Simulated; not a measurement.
# Ru2N: a trial structure relaxed

Where does Ru2N go from the start given, Li2Pt type (P6/mmm, No. 191)?

Method: DFT PBE, scalar-relativistic, plane waves, PAW.

## (1) The structure to begin with

It takes space group P6/mmm (No. 191, hexagonal). The conventional cell has a = 3.928 Å, b = 3.928 Å, c = 2.497 Å, α = 90.00°, β = 90.00°, γ = 120.00°. Ru (site symmetry -6m2) has 5 Ru at 2.27 to 2.50 Å and 6 N at 2.59 Å as nearest neighbours. N (site symmetry 6/mmm) has 2 N at 2.50 Å and 12 Ru at 2.59 Å as nearest neighbours.

As a file:

```cif
data_structure
_symmetry_space_group_name_H-M 'P 1'
_symmetry_Int_Tables_number 1
_cell_length_a 3.9275
_cell_length_b 3.9275
_cell_length_c 2.4967
_cell_angle_alpha 90.000
_cell_angle_beta 90.000
_cell_angle_gamma 120.000
_cell_volume 33.35
loop_
_atom_site_label
_atom_site_type_symbol
_atom_site_fract_x
_atom_site_fract_y
_atom_site_fract_z
_atom_site_occupancy
Ru1 Ru 0.33333 0.66667 0.50000 1
Ru2 Ru 0.66667 0.33333 0.50000 1
N1 N 0.00000 0.00000 0.00000 1
```

## (2) Probe: one point at the start

Contents of input.yaml:

```yaml
crystal:
  lattice:
    - [3.9275313255, 0.0, 0.0]
    - [-1.9637656627, 3.4013419021, 0.0]
    - [0.0, 0.0, 2.4966945502]
  atoms:
    - { symbol: Ru, position: [0.3333333333, 0.6666666667, 0.5], spin: 1.0 }
    - { symbol: Ru, position: [0.6666666667, 0.3333333333, 0.5], spin: 1.0 }
    - { symbol: "N", position: [0.0, 0.0, 0.0] }
basis:
  ecutwfc: 420
kpoints:
  mp_grid: { grid: [6, 6, 8] }
hamiltonian:
  xc: pbe
scf:
  occupations: { method: gaussian, width: 0.1 }
  lower_state_search: "off"
output:
  forces: true
  stress: true
  eigenvalues: true
  populations: true
magnetization:
  spin_polarized: true
```

On the command line:

```console
$ dft run input.yaml --threads 1 --pin off --max-ram 2560MiB --backend cpu --events-out ev --progress --plain --runs-dir out
```

Standard output, cut to the lines that bear on the results:

```text
[...]
SCF converged after 18 iterations
Magnetization: -0.0000 μB (18.5000 up, 18.5000 down)
Absolute magnetization: 0.0000 μB (∫|ρ↑−ρ↓|, with the PAW one-centre terms)
Spin contamination: 0.0000 ħ² per cell (⟨S²⟩ above its minimum at these occupations)
Per-site moments (μB) at R_I (Å): [(4.133451136566716e-8, 0.9353690230695482), (4.133451141305563e-8, 0.9353690230695482), (-3.5982378337749056e-6, 1.0298865019575)]
Free energy (F): -12135.398422 eV
[...]
E sigma→0 (E₀):  -12135.393527 eV
Entropy (-TS):   -0.009789 eV (-3.263 meV/atom)
Fermi energy:    21.476521 eV
[...]
--- Forces (eV/Å), atoms counted from 1 ---
  atom   1  Ru     0.00000000    -0.00000000     0.00000000
  atom   2  Ru     0.00000000     0.00000000     0.00000000
  atom   3  N      0.00000000    -0.00000000     0.00000000
[...]
--- Stress (GPa, compression-positive) ---
       36.055063      -0.000000       0.000000
       -0.000000      36.055063       0.000000
        0.000000       0.000000      43.488207
  P = ⅓ Tr σ = 38.5328 GPa (385.328 kbar)
--- Band table (eV; the first three rows and the last of 70) ---
  k-point 0 ↑: bands = ["-52.0461", "-51.4523", "-22.7588", "-22.7588", "-21.2291", "-21.1463", "-21.1463", "-20.8386", "5.9224", "15.1852", "15.4903", "15.4903", "17.8717", "18.4764", "18.4764", "19.6114", "20.0646", "20.0646", "22.0809", "22.8228", "22.8228", "23.2625", "23.2625", "28.6725"]
[...]
--- Löwdin populations: 3 sites ---
  site symbol       q [e]    m [muB]
     0     Ru     15.5689     0.0000
     1     Ru     15.5689     0.0000
     2      N      5.7139    -0.0000
  spilling = 0.004008 (of n_electrons = 37.000000)
```

Wall time 7.2 s (1 thread of Intel Xeon Platinum 8375C at 2.90GHz (Ice Lake), shared host); peak memory 0.37 GiB.

Site by site:

| atom | Löwdin electrons |
| --- | --- |
| Ru1 | 15.57 |
| Ru2 | 15.57 |
| N3 | 5.71 |

The probe gives pressure 38.5 GPa, largest force 0.00 eV/Å, gap on this mesh none (metal). Stress or forces are large, so a loose relaxation on a coarse mesh comes first.

## (3) Rough relaxation on the coarse mesh

Contents of input.yaml:

```yaml
crystal:
  lattice:
    - [3.9275313255, 0.0, 0.0]
    - [-1.9637656627, 3.4013419021, 0.0]
    - [0.0, 0.0, 2.4966945502]
  atoms:
    - { symbol: Ru, position: [0.3333333333, 0.6666666667, 0.5] }
    - { symbol: Ru, position: [0.6666666667, 0.3333333333, 0.5] }
    - { symbol: "N", position: [0.0, 0.0, 0.0] }
basis:
  ecutwfc: 420
kpoints:
  mp_grid: { grid: [6, 6, 6] }
hamiltonian:
  xc: pbe
scf:
  occupations: { method: gaussian, width: 0.1 }
  lower_state_search: "off"
output:
  forces: true
  stress: true
  eigenvalues: true
relax:
  adjacent_minimum: "off"
  f_tol: 0.04
  max_steps: 70
  cell: { stress_tol: 0.4 }
```

On the command line:

```console
$ dft run input.yaml --threads 1 --pin off --max-ram 2560MiB --backend cpu --events-out ev --progress --plain --runs-dir out
```

Standard output:

```text
Warning: RAYON_NUM_THREADS=1 ignored (pool sized by the plan → 1); use --threads N
Engine: dft, x86_64-unknown-linux-gnu
Pseudopotentials: kind: paw
Pseudopotential: Ru, paw, valence charge 16, recommended cutoff 420 eV (normal), Ru.paw
Pseudopotential: N, paw, valence charge 5, recommended cutoff 420 eV (normal), N.paw
Functional definition: PBE
  parameter kappa = 0.804
  parameter beta = 0.06672455060314922
  exchange = pbe_x(kappa = kappa, mu = beta*pi^2/3)
  correlation = pbe_c(beta = beta)
Crystal: 3 atoms, lattice volume = 33.353 Å³
Basis set: ecut = 420 eV, 633 PW (Γ), exchange–correlation on 54×54×36 points (8 copies of the dense FFT grid, shifted against one another)
Bands: 23, of which v1, the nominal top of the filled ones, is band 19 counted from 1 (18 counted from 0)
Symmetry: 24 space group operations
Space group: P6/mmm (ITA 191), of the structure as read, at distance tolerance 3.2e-5 Å
k-points: 28 of 216
Non-local potential: Ru, projectors of the file, l = 0: 3, l = 1: 2, l = 2: 2, l = 3: 1
Non-local potential: N, projectors of the file, l = 0: 2, l = 1: 2, l = 2: 1
PAW form: soft (Blöchl's): semilocal exchange-correlation on the pseudo side does not see the compensation charge
PAW one-centre angular grid: Ru, 590 points (default); XC on 64 Gauss nodes
PAW one-centre angular grid: N, 110 points (default); XC on 64 Gauss nodes
Initial density: superposition of atomic densities (neutral atoms: chi_scale 0, normalization atom), corrected by the library's trained network
Initial wavefunctions: pseudopotential atomic-orbital guess
Functional: x = pbe(κ = 0.804, μ = 0.2195149727645171), c = pbe(β = 0.06672455060314922)
SCF iter   1: F=—  HF=-12135.342286 eV  |F-HF|=—  |Δ(HF+E_count)|=         —  Δρ=2.08e-2  dr2=1.40e-1  ethr=1.77e-3  ⟨swp⟩=5.0  Hψ=2793  notcnv=0
preconditioner: auto → none  [metal: Δε(μ)=0.084 eV  Ē_g=6.648 eV  σ=0.100 eV  W_gap=0.45  n_scr=8 (ndim 8)  ℏωp=29.5 eV  f_vac=0.000  D(μ)=3.21/eV (n_scr^D=44)  sad-step TF]
SCF iter   2: F=—  HF=-12135.330202 eV  |F-HF|=—  |Δ(HF+E_count)|=   1.21e-2  Δρ=1.31e-2  dr2=6.81e-2  ethr=3.77e-4  ⟨swp⟩=1.0  Hψ=868  notcnv=0
SCF iter   3: F=—  HF=-12135.321761 eV  |F-HF|=—  |Δ(HF+E_count)|=   8.44e-3  Δρ=1.80e-3  dr2=1.40e-3  ethr=1.84e-4  ⟨swp⟩=1.1  Hψ=648  notcnv=0
SCF iter   4: F=—  HF=-12135.321549 eV  |F-HF|=—  |Δ(HF+E_count)|=   2.12e-4  Δρ=6.88e-4  dr2=1.37e-4  ethr=3.78e-6  ⟨swp⟩=2.0  Hψ=1154  notcnv=0
SCF iter   5: F=—  HF=-12135.321511 eV  |F-HF|=—  |Δ(HF+E_count)|=   3.86e-5  Δρ=1.09e-4  dr2=1.26e-6  ethr=3.69e-7  ⟨swp⟩=2.5  Hψ=1091  notcnv=0
SCF iter   6: F=—  HF=-12135.321546 eV  |F-HF|=—  |Δ(HF+E_count)|=   3.52e-5  Δρ=2.61e-5  dr2=4.14e-8  ethr=2.70e-10  ⟨swp⟩=6.4  Hψ=3012  notcnv=0
SCF iter   7: F=-12135.321546 eV  HF=-12135.321546 eV  |F-HF|=6.77e-9  |Δ(HF+E_count)|=   6.23e-8  Δρ=4.91e-6  dr2=8.62e-9  ethr=1.12e-10  ⟨swp⟩=2.3  Hψ=2399  notcnv=0
SCF 1 converged in 7 iterations: F = -12135.321546 eV  dr2 = 8.62e-9
relax step   1: F+E_penalty+E_count = -12135.32154598 eV  Δ(F+E_penalty+E_count) = +0.000e0 eV  max|allowed force component| = 1.850e-17 eV/Å  Δτ_max = 0.0000 Å  P = +39.007 GPa  Ω = 33.353 Å³  (7 SCF iters, dr2 threshold 1.00e-7 eV, accepted)
Crystal: 3 atoms, lattice volume = 37.216 Å³
Basis set: ecut = 420 eV, 717 PW (Γ), exchange–correlation on 54×54×36 points (8 copies of the dense FFT grid, shifted against one another)
Initial density: handed on by an earlier stage of this run
Initial wavefunctions: those handed on with the density
iter 1 solved again at ethr=1.68e-4 eV; its pass at ethr=3.10e-3 eV (dr2=6.21e-2 eV) is discarded
SCF iter   1: F=—  HF=-12135.820012 eV  |F-HF|=—  |Δ(HF+E_count)|=         —  Δρ=1.20e-2  dr2=6.23e-2  ethr=1.68e-4  ⟨swp⟩=2.0  Hψ=3243  notcnv=0
preconditioner: auto → none  [metal: Δε(μ)=0.021 eV  Ē_g=5.915 eV  σ=0.100 eV  W_gap=0.12  n_scr=8 (ndim 8)  ℏωp=27.9 eV  f_vac=0.000  D(μ)=3.32/eV (n_scr^D=44)]
SCF iter   2: F=—  HF=-12135.814995 eV  |F-HF|=—  |Δ(HF+E_count)|=   5.02e-3  Δρ=5.86e-3  dr2=1.79e-2  ethr=1.68e-4  ⟨swp⟩=1.0  Hψ=644  notcnv=0
SCF iter   3: F=—  HF=-12135.813780 eV  |F-HF|=—  |Δ(HF+E_count)|=   1.21e-3  Δρ=8.17e-4  dr2=1.44e-4  ethr=4.82e-5  ⟨swp⟩=1.3  Hψ=656  notcnv=0
SCF iter   4: F=—  HF=-12135.813780 eV  |F-HF|=—  |Δ(HF+E_count)|=   3.57e-7  Δρ=2.05e-4  dr2=5.69e-6  ethr=3.89e-7  ⟨swp⟩=2.0  Hψ=1107  notcnv=0
SCF iter   5: F=—  HF=-12135.813784 eV  |F-HF|=—  |Δ(HF+E_count)|=   4.67e-6  Δρ=4.68e-5  dr2=5.32e-7  ethr=1.54e-8  ⟨swp⟩=2.0  Hψ=988  notcnv=0
SCF iter   6: F=-12135.813785 eV  HF=-12135.813785 eV  |F-HF|=1.91e-9  |Δ(HF+E_count)|=   2.41e-7  Δρ=7.41e-6  dr2=1.31e-8  ethr=8.11e-10  ⟨swp⟩=4.8  Hψ=2305  notcnv=0
SCF 2 converged in 6 iterations: F = -12135.813785 eV  dr2 = 1.31e-8
relax step   2: F+E_penalty+E_count = -12135.81378470 eV  Δ(F+E_penalty+E_count) = -4.922e-1 eV  max|allowed force component| = 1.018e-16 eV/Å  Δτ_max = 0.0000 Å  P = +4.238 GPa  Ω = 37.216 Å³  energy of the carried Pulay correction = -7.463e-3 eV  (6 SCF iters, dr2 threshold 3.00e-7 eV, accepted)
Crystal: 3 atoms, lattice volume = 37.845 Å³
iter 1 solved again at ethr=2.83e-6 eV; its pass at ethr=3.10e-3 eV (dr2=1.05e-3 eV) is discarded
SCF iter   1: F=—  HF=-12135.834616 eV  |F-HF|=—  |Δ(HF+E_count)|=         —  Δρ=1.88e-3  dr2=9.34e-4  ethr=2.83e-6  ⟨swp⟩=2.1  Hψ=3654  notcnv=0
preconditioner: auto → none  [metal: Δε(μ)=0.041 eV  Ē_g=5.825 eV  σ=0.100 eV  W_gap=0.22  n_scr=8 (ndim 8)  ℏωp=27.7 eV  f_vac=0.000  D(μ)=3.12/eV (n_scr^D=32)]
SCF iter   2: F=—  HF=-12135.834334 eV  |F-HF|=—  |Δ(HF+E_count)|=   2.81e-4  Δρ=6.86e-4  dr2=6.75e-5  ethr=2.52e-6  ⟨swp⟩=2.3  Hψ=916  notcnv=0
SCF iter   3: F=—  HF=-12135.834299 eV  |F-HF|=—  |Δ(HF+E_count)|=   3.46e-5  Δρ=1.54e-4  dr2=5.53e-6  ethr=1.82e-7  ⟨swp⟩=2.1  Hψ=829  notcnv=0
iter 4 did not close the SCF: its close was put off for the readings that it lacked (scf_convergence_deferred on its scf_iter line)
SCF iter   4: F=-12135.834300 eV  HF=-12135.834300 eV  |F-HF|=8.35e-8  |Δ(HF+E_count)|=   7.30e-7  Δρ=2.96e-5  dr2=1.98e-7  ethr=1.49e-8  ⟨swp⟩=2.1  Hψ=897  notcnv=0
iter 5 did not close the SCF: its close was put off for the readings that it lacked (scf_convergence_deferred on its scf_iter line)
SCF iter   5: F=-12135.834300 eV  HF=-12135.834300 eV  |F-HF|=1.80e-8  |Δ(HF+E_count)|=   1.66e-9  Δρ=7.28e-6  dr2=2.35e-8  ethr=5.35e-10  ⟨swp⟩=2.0  Hψ=1144  notcnv=0
SCF iter   6: F=-12135.834300 eV  HF=-12135.834300 eV  |F-HF|=3.27e-11  |Δ(HF+E_count)|=  5.48e-10  Δρ=1.82e-6  dr2=3.82e-10  ethr=6.36e-11  ⟨swp⟩=1.4  Hψ=1745  notcnv=0
SCF 3 converged in 6 iterations: F = -12135.834300 eV  dr2 = 3.82e-10
relax step   3: F+E_penalty+E_count = -12135.83430020 eV  Δ(F+E_penalty+E_count) = -2.052e-2 eV  max|allowed force component| = 7.401e-17 eV/Å  Δτ_max = 0.0000 Å  P = +0.470 GPa  Ω = 37.845 Å³  energy of the carried Pulay correction = -8.610e-3 eV  (6 SCF iters, dr2 threshold 3.00e-7 eV, accepted)
[... 12 lines left out ...]
relax step   4: F+E_penalty+E_count = -12135.83982991 eV  Δ(F+E_penalty+E_count) = -5.530e-3 eV  max|allowed force component| = 3.701e-17 eV/Å  Δτ_max = 0.0000 Å  P = -0.596 GPa  Ω = 38.106 Å³  energy of the carried Pulay correction = -9.086e-3 eV  (6 SCF iters, dr2 threshold 3.00e-7 eV, accepted)
[... 13 lines left out ...]
relax step   5: F+E_penalty+E_count = -12135.84013127 eV  Δ(F+E_penalty+E_count) = -3.014e-4 eV  max|allowed force component| = 9.869e-17 eV/Å  Δτ_max = 0.0000 Å  P = -0.148 GPa  Ω = 38.032 Å³  energy of the carried Pulay correction = -8.953e-3 eV  (6 SCF iters, dr2 threshold 3.00e-7 eV, accepted)
[... 12 lines left out ...]
relax step   6: F+E_penalty+E_count = -12135.85751622 eV  Δ(F+E_penalty+E_count) = -1.738e-2 eV  max|allowed force component| = 9.252e-17 eV/Å  Δτ_max = 0.0000 Å  P = +0.463 GPa  Ω = 38.032 Å³  stress off target by 9.47e-1 GPa  SCF on the basis re-selected at this cell (its energy is not comparable with the rows above)  (6 SCF iters)
[... 16 lines left out ...]
relax step   7: F+E_penalty+E_count = -12135.85762226 eV  Δ(F+E_penalty+E_count) = -1.060e-4 eV  max|allowed force component| = 3.701e-17 eV/Å  Δτ_max = 0.0000 Å  P = +0.060 GPa  Ω = 38.121 Å³  energy of the carried Pulay correction = -1.619e-4 eV  (6 SCF iters, dr2 threshold 3.00e-7 eV, accepted)
Basis set: ecut = 420 eV, 765 PW (Γ), exchange–correlation on 60×60×40 points (8 copies of the dense FFT grid, shifted against one another)
iter 1 solved again at ethr=1.36e-7 eV; its pass at ethr=3.10e-3 eV (dr2=5.03e-5 eV) is discarded
SCF iter   1: F=—  HF=-12135.857806 eV  |F-HF|=—  |Δ(HF+E_count)|=         —  Δρ=1.51e-5  dr2=2.48e-8  ethr=1.36e-7  ⟨swp⟩=3.0  Hψ=4377  notcnv=0
preconditioner: auto → none  [metal: Δε(μ)=0.013 eV  Ē_g=5.816 eV  σ=0.100 eV  W_gap=0.08  n_scr=8 (ndim 8)  ℏωp=27.6 eV  f_vac=0.000  D(μ)=2.95/eV (n_scr^D=32)]
SCF iter   2: F=—  HF=-12135.857802 eV  |F-HF|=—  |Δ(HF+E_count)|=   3.16e-6  Δρ=6.99e-6  dr2=3.81e-9  ethr=6.71e-11  ⟨swp⟩=2.1  Hψ=1124  notcnv=0
iter 3 did not close the SCF: its close was put off for the readings that it lacked (scf_convergence_deferred on its scf_iter line)
SCF iter   3: F=-12135.857802 eV  HF=-12135.857802 eV  |F-HF|=2.18e-11  |Δ(HF+E_count)|=   1.04e-8  Δρ=1.13e-6  dr2=2.73e-10  ethr=1.03e-11  ⟨swp⟩=2.0  Hψ=957  notcnv=0
iter 4 did not close the SCF: its close was put off for the readings that it lacked (scf_convergence_deferred on its scf_iter line)
SCF iter   4: F=-12135.857802 eV  HF=-12135.857802 eV  |F-HF|=3.09e-11  |Δ(HF+E_count)|=  6.00e-11  Δρ=3.76e-7  dr2=1.42e-11  ethr=1.00e-12  ⟨swp⟩=2.3  Hψ=1016  notcnv=0
iter 5 did not close the SCF: its close was put off for the readings that it lacked (scf_convergence_deferred on its scf_iter line)
SCF iter   5: F=-12135.857802 eV  HF=-12135.857802 eV  |F-HF|=0.00e0  |Δ(HF+E_count)|=  3.09e-11  Δρ=8.80e-8  dr2=1.96e-12  ethr=1.00e-12  ⟨swp⟩=1.0  Hψ=644  notcnv=0
iter 6 did not close the SCF: its close was put off for the readings that it lacked (scf_convergence_deferred on its scf_iter line)
SCF iter   6: F=-12135.857802 eV  HF=-12135.857802 eV  |F-HF|=3.64e-12  |Δ(HF+E_count)|=    0.00e0  Δρ=1.57e-8  dr2=6.68e-14  ethr=1.00e-12  ⟨swp⟩=1.0  Hψ=644  notcnv=0
SCF iter   7: F=-12135.857802 eV  HF=-12135.857802 eV  |F-HF|=1.82e-12  |Δ(HF+E_count)|=  5.46e-12  Δρ=3.53e-9  dr2=3.14e-15  ethr=1.00e-12  ⟨swp⟩=1.1  Hψ=1403  notcnv=0
SCF 8 converged in 7 iterations: F = -12135.857802 eV  dr2 = 3.14e-15
relax step   8: F+E_penalty+E_count = -12135.85780239 eV  Δ(F+E_penalty+E_count) = -1.801e-4 eV  max|allowed force component| = 1.049e-16 eV/Å  Δτ_max = 0.0000 Å  P = +0.059 GPa  Ω = 38.121 Å³  stress off target by 9.88e-2 GPa  SCF on the basis re-selected at this cell (its energy is not comparable with the rows above)  (7 SCF iters)
basis re-selected at this cell: Δ(F+E_penalty+E_count) = -1.801e-4 eV, ΔP = -0.000 GPa vs the last step (what re-selecting the basis moved, of the pressure what is left beyond the Pulay correction that the steps carried, after the strain that the cell walked since its last selection, with what the two solves' SCF thresholds leave and, on support functions, any second-order correction that the steps lacked; it is no measure of the basis error at this ecutwfc). The dense FFT grid was sized anew with the basis: this SCF ran on 30×30×20 points, the steps before it on 30×30×18, so part of this shift can come from that change (see relax.cell in the input reference). This SCF's stress stands 9.88e-2 GPa from its target on what of the cell is left free (relax.cell.stress_tol is 4.00e-1 GPa) and its largest allowed force component is 1.05e-16 eV/Å (relax.f_tol is 4.00e-2 eV/Å): within both
SCF converged after 7 iterations
Free energy (F): -12135.857802 eV
Harris-Foulkes:  -12135.857802 eV  (|F-HF|=1.82e-12)
Internal energy: -12135.843058 eV  (E = F + TS)
E sigma→0 (E₀):  -12135.850430 eV
Entropy (-TS):   -0.014744 eV (-4.915 meV/atom)
Fermi energy:    18.190830 eV
--- Per-component energies (eV) ---
  E_band       = -225.762886
  E_kinetic    = 1152.406753
  E_local      = -3232.232314  (includes V_loc(G=0)·N_el)
  E_nonlocal   = 738.889351
  E_hartree    = 1064.405520
  E_xc         = -437.317659
  E_vxc        = -549.579605  (∫ρ·V_xc dr)
  E_paw        = -7049.366789  (= ΣΔE_a)
  E_vpaw       = -464.057802  (= ΣTr[D̂ρ^β])
  E_aug_tail   = -0.000308  (compensation charges beyond the density's cutoff)
  E_ewald      = -4372.627612
  E_smearing   = -0.014744  (= −TS)
  E_closure    = 0.000000  (closes the sum)
  Σ components = -12135.857802   (vs F -12135.857802, Δ=0.00e0)
--- Forces (eV/Å), atoms counted from 1 ---
  atom   1  Ru     0.00000000     0.00000000     0.00000000
  atom   2  Ru    -0.00000000    -0.00000000     0.00000000
  atom   3  N      0.00000000     0.00000000     0.00000000
  max |Σ_I F_I| component: 1.85e-17 eV/Å
--- Stress (GPa, compression-positive) ---
        0.098783       0.000000       0.000000
        0.000000       0.098783       0.000000
        0.000000       0.000000      -0.019757
  P = ⅓ Tr σ = 0.0593 GPa (0.593 kbar)
--- Band table (eV; the first three rows and the last of 28) ---
  k-point 0: bands = ["-55.1668", "-54.7330", "-25.7196", "-25.7196", "-24.6784", "-24.4552", "-24.4552", "-24.3708", "3.6001", "12.8479", "13.1525", "13.1525", "15.3562", "15.4395", "15.4395", "15.9196", "16.4806", "16.4806", "18.3946", "18.9914", "18.9914", "19.5470", "19.5470"]
  k-point 1: bands = ["-55.1525", "-54.7200", "-25.7038", "-25.7038", "-24.8220", "-24.4951", "-24.4438", "-24.4438", "3.9388", "13.3774", "13.4090", "13.4090", "15.0954", "15.0954", "15.6492", "15.9763", "15.9763", "16.3969", "18.0572", "18.0572", "18.3099", "19.8743", "19.8743"]
  k-point 2: bands = ["-55.1238", "-54.6939", "-25.6719", "-25.6719", "-25.1025", "-24.7390", "-24.4211", "-24.4211", "4.7468", "12.6178", "13.9361", "13.9361", "14.0727", "14.0727", "15.8993", "15.8993", "16.7785", "16.7785", "16.9677", "18.9621", "19.0063", "19.8277", "19.8277"]
  k-point 27: bands = ["-54.8981", "-54.8981", "-25.8112", "-25.0501", "-25.0501", "-25.0350", "-25.0350", "-24.2350", "5.0851", "11.8647", "12.9920", "12.9920", "13.7665", "14.9132", "14.9132", "15.9102", "18.1803", "18.7480", "18.7480", "19.0532", "19.0532", "20.8833", "24.8805"]
--- Relaxed structure (6 steps of the walk, 6 accepted, 2 SCFs on fresh bases) ---
  F+E_penalty+E_count = -12135.85780239 eV   max|allowed force component| = 1.049e-16 eV/Å   (the final SCF, on the basis selected at the relaxed cell)
  cell:  # Å, volume = 38.1209 Å³
    - [4.042518530578966, -2.971263797091756e-11, 0.0]
    - [-2.021259265263751, 3.500923742765581, 0.0]
    - [0.0, 0.0, 2.6935744680992983]
  atoms:
    - { symbol: Ru, position: [0.33333333333333337, 0.6666666666666667, 0.5] }
    - { symbol: Ru, position: [0.6666666666666667, 0.33333333333333337, 0.5] }
    - { symbol: N, position: [-3.2260780401054437e-34, 1.9660642577364653e-36, 0.0] }
```

Wall time 12 s (1 thread of Intel Xeon Platinum 8375C at 2.90GHz (Ice Lake), shared host); peak memory 0.38 GiB.

Step by step:

```
step  E - E(step 1) (eV/cell)  largest force component (eV/Å)  pressure (GPa)  volume (Å³)
   1                   0.0000                          0.0000           39.01        33.35
   2                  -0.4922                          0.0000            4.24        37.22
   3                  -0.5128                          0.0000            0.47        37.85
   4                  -0.5183                          0.0000           -0.60        38.11
   5                  -0.5186                          0.0000           -0.15        38.03
   6                  -0.5360                          0.0000            0.46        38.03
   7                  -0.5361                          0.0000            0.06        38.12
   8                  -0.5363                          0.0000            0.06        38.12
```

Step 1 is the start. Steps 6, 8 each repeat the geometry before them on a plane-wave basis chosen anew, so the energy can jump there without any move.

|  | before | after | change |
| --- | --- | --- | --- |
| a (Å) | 3.928 | 4.043 | +2.9 % |
| b (Å) | 3.928 | 4.043 | +2.9 % |
| c (Å) | 2.497 | 2.694 | +7.9 % |
| volume (Å³/atom) | 11.12 | 12.71 | +14.3 % |
| shortest distance (Å) | 2.268 | 2.334 | +2.9 % |
| space group (0.01 Å) | P6/mmm | P6/mmm | same |

The run keeps the 24 symmetry operations of the start, so it could not have lowered the symmetry.

(Continued in part 2 of 2.)
